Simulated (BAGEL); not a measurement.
# UHF/3-21G (density fitting with qzvpp-jkfit) run of CH5AsB (SMILES [CH2]B[AsH2])

Aim: the energy change on altering one bond length of CH5AsB at UHF/3-21G (density fitting with qzvpp-jkfit), from 2 runs. 

The calculation is run with BAGEL 1.2.2.

24 further runs of the same task are left out: 3 that didn't finish, 21 set aside as unsound or not needed.

## Step 1: Starting point

The species is CH5AsB (8 atoms), meant as a doublet with charge 0. SMILES: `[CH2]B[AsH2]`. The shape comes from GFN2-xTB, which is rough for such elements, and wasn't checked as a minimum. This is one conformer, not always the lowest.

Bond lengths: C1–B2 1.457 Å, B2–As3 2.036 Å, C1–H4 1.083 Å, C1–H5 1.082 Å, B2–H6 1.173 Å, As3–H7 1.502 Å, As3–H8 1.503 Å. Angles: C1–B2–As3 117.1°, C1–B2–H6 127.1°, As3–B2–H6 115.8°, B2–C1–H4 124.2°, B2–C1–H5 123.4°, B2–As3–H7 97.8°, B2–As3–H8 99.7°, H4–C1–H5 112.1°, H7–As3–H8 90.6°.

## Step 2: The energy at UHF/3-21G (density fitting with qzvpp-jkfit)

The input, job.json:

```json
{ "bagel": [

{
  "title": "molecule",
  "basis": "3-21g",
  "df_basis": "qzvpp-jkfit",
  "angstrom": true,
  "geometry": [
    { "atom": "C", "xyz": [   -0.521360,    0.998320,   -0.757340 ] },
    { "atom": "B", "xyz": [   -0.619880,    0.142980,    0.417470 ] },
    { "atom": "As", "xyz": [    0.398950,   -1.618990,    0.370340 ] },
    { "atom": "H", "xyz": [   -0.296260,    0.639760,   -1.754510 ] },
    { "atom": "H", "xyz": [   -0.572310,    2.077980,   -0.714280 ] },
    { "atom": "H", "xyz": [   -1.187960,    0.377220,    1.416660 ] },
    { "atom": "H", "xyz": [    1.272720,   -1.381050,    1.568210 ] },
    { "atom": "H", "xyz": [    1.526080,   -1.236210,   -0.546540 ] }
  ]
},
{
  "title": "uhf",
  "nopen": 1
},
{
  "title": "print",
  "file": "orbitals.molden",
  "orbitals": true
}

]}
```

Run with:

```
$ BAGEL_NUM_THREADS=1 BAGEL job.json > job.out
```

Output:

```text
* using 1 threads per process

  ===============================================================
  ===============================================================

  *** Geometry ***

  { "atom" : "C", "xyz" : [     -0.985228,      1.886551,     -1.431165 ] },
  { "atom" : "B", "xyz" : [     -1.171403,      0.270193,      0.788904 ] },
  { "atom" : "As", "xyz" : [      0.753906,     -3.059448,      0.699841 ] },
  { "atom" : "H", "xyz" : [     -0.559850,      1.208971,     -3.315543 ] },
  { "atom" : "H", "xyz" : [     -1.081509,      3.926813,     -1.349794 ] },
  { "atom" : "H", "xyz" : [     -2.244919,      0.712842,      2.677099 ] },
  { "atom" : "H", "xyz" : [      2.405092,     -2.609806,      2.963487 ] },
  { "atom" : "H", "xyz" : [      2.883873,     -2.336098,     -1.032811 ] },

  Number of auxiliary basis functions:      506

  Since a DF basis is specified, we compute 2- and 3-index integrals:
    o Being stored without compression. Storage requirement is 0.010 GB

  Number of basis functions:       50
  Number of electrons      :       49

    * METHOD: MOLECULE                             0.22

  *** Open-shell HF ***

  === Nuclear Repulsion ===
   145.6833967713

      * DIIS with orbital gradients will be used.

  === UHF iteration (3-21g) ===
      0      -2288.31681980          0.03639294           0.08
      1      -2288.40831500          0.02058499           0.08
      2      -2288.43797834          0.01011905           0.08
      3      -2288.44876208          0.00314042           0.08
      4      -2288.45526089          0.00186690           0.08
      5      -2288.45815460          0.00071370           0.08
      6      -2288.45855859          0.00034613           0.09
      7      -2288.45869296          0.00015876           0.09
      8      -2288.45873622          0.00006891           0.09
      9      -2288.45874449          0.00004303           0.09
     10      -2288.45874712          0.00001786           0.09
     11      -2288.45874757          0.00000873           0.08
     12      -2288.45874767          0.00000192           0.08
     13      -2288.45874767          0.00000094           0.08
     14      -2288.45874768          0.00000048           0.08
     15      -2288.45874768          0.00000020           0.08
     16      -2288.45874768          0.00000013           0.08
     17      -2288.45874768          0.00000006           0.08
     18      -2288.45874768          0.00000002           0.09
     19      -2288.45874768          0.00000001           0.09
    * SCF iteration converged.

    * S^2 (UHF) is 0.7657

    * Permanent dipole moment:
           (   -0.008582,    -0.644295,     0.264561) a.u.

    * METHOD: UHF                                  1.85

    * METHOD: PRINT                                0.01

  ===============================================================
```

It took 2.2 s on 1 thread of Arm Neoverse V1, shared host.

## Step 3: The distorted shape

The input, job.json:

```json
{ "bagel" : [

{
  "title" : "molecule",
  "basis" : "3-21g",
  "df_basis" : "qzvpp-jkfit",
  "angstrom" : "true",
  "geometry" : [
    { "atom" : "C", "xyz" : [       0.160320,       0.717239,      -1.956340 ] },
    { "atom" : "B", "xyz" : [       0.061800,      -0.138101,      -0.781530 ] },
    { "atom" : "As", "xyz" : [       1.080630,      -1.900071,      -0.828660 ] },
    { "atom" : "H", "xyz" : [       0.385420,       0.358679,      -2.953510 ] },
    { "atom" : "H", "xyz" : [       0.109370,       1.796899,      -1.913280 ] },
    { "atom" : "H", "xyz" : [      -1.187960,       0.377220,       1.416660 ] },
    { "atom" : "H", "xyz" : [       1.954400,      -1.662131,       0.369210 ] },
    { "atom" : "H", "xyz" : [       2.207760,      -1.517291,      -1.745540 ] }
  ]
},

{
  "title" : "uhf",
  "nopen" : 1
},

{
  "title" : "print",
  "file" : "orbitals.molden",
  "orbitals" : "true"
}

]}
```

Run with:

```
$ BAGEL_NUM_THREADS=1 BAGEL job.json > job.out
```

Output:

```text
* using 1 threads per process

  ===============================================================
  ===============================================================

  *** Geometry ***

  { "atom" : "C", "xyz" : [      0.302961,      1.355385,     -3.696947 ] },
  { "atom" : "B", "xyz" : [      0.116785,     -0.260973,     -1.476878 ] },
  { "atom" : "As", "xyz" : [      2.042095,     -3.590614,     -1.565940 ] },
  { "atom" : "H", "xyz" : [      0.728338,      0.677805,     -5.581325 ] },
  { "atom" : "H", "xyz" : [      0.206679,      3.395647,     -3.615575 ] },
  { "atom" : "H", "xyz" : [     -2.244919,      0.712842,      2.677099 ] },
  { "atom" : "H", "xyz" : [      3.693281,     -3.140972,      0.697706 ] },
  { "atom" : "H", "xyz" : [      4.172062,     -2.867264,     -3.298593 ] },

  Number of auxiliary basis functions:      506

  Since a DF basis is specified, we compute 2- and 3-index integrals:
    o Being stored without compression. Storage requirement is 0.010 GB

  Number of basis functions:       50
  Number of electrons      :       49

    * METHOD: MOLECULE                             0.21

  *** Open-shell HF ***

  === Nuclear Repulsion ===
   141.9213961471

      * DIIS with orbital gradients will be used.

  === UHF iteration (3-21g) ===
      0      -2288.14042695          0.03765031           0.09
      1      -2288.24777940          0.02214518           0.08
      2      -2288.28653266          0.01283081           0.09
      3      -2288.30455250          0.00307132           0.09
      4      -2288.31825869          0.00148693           0.09
      5      -2288.32390230          0.00116943           0.09
      6      -2288.32627838          0.00110762           0.09
      7      -2288.32845004          0.00101693           0.09
      8      -2288.33153782          0.00066349           0.09
      9      -2288.33142393          0.00060020           0.08
     10      -2288.33180992          0.00035092           0.08
     11      -2288.33202687          0.00011991           0.08
     12      -2288.33205346          0.00005580           0.09
     13      -2288.33205929          0.00002241           0.09
     14      -2288.33206009          0.00000904           0.09
     15      -2288.33206019          0.00000509           0.08
     16      -2288.33206023          0.00000285           0.08
     17      -2288.33206024          0.00000204           0.08
     18      -2288.33206025          0.00000113           0.08
     19      -2288.33206025          0.00000071           0.08
     20      -2288.33206025          0.00000025           0.09
     21      -2288.33206025          0.00000008           0.08
     22      -2288.33206025          0.00000003           0.08
     23      -2288.33206025          0.00000001           0.09
     24      -2288.33206025          0.00000001           0.09
    * SCF iteration converged.

    * S^2 (UHF) is 1.4829

    * Permanent dipole moment:
           (   -0.303057,    -0.460964,     0.271987) a.u.

    * METHOD: UHF                                  2.29

    * METHOD: PRINT                                0.01

  ===============================================================
```

Wall time 2.6 s (1 thread of Arm Neoverse V1, shared host).

## Step 4: Summary of results

At UHF/3-21G (density fitting with qzvpp-jkfit):

| quantity | value |
| --- | --- |
| first shape: total energy | -2288.45875 Eh |
| first shape: dipole moment | 1.77 D |
| first shape: ⟨S²⟩ | 0.766 |
| distorted shape: total energy | -2288.33206 Eh |
| distorted shape: dipole moment | 1.56 D |
| distorted shape: ⟨S²⟩ | 1.483 |
| energy change with the B2–H6 bond stretched from 1.173 to 2.581 Å | 3.447 eV |

In words: With the B2–H6 bond stretched from 1.173 to 2.581 Å the energy rises by 3.45 eV (333 kJ/mol). The first shape isn't relaxed at this level, so the change isn't measured from a minimum. ⟨S²⟩ (distorted shape) is 1.48 where a pure doublet has 0.75: the reference is spin-contaminated.
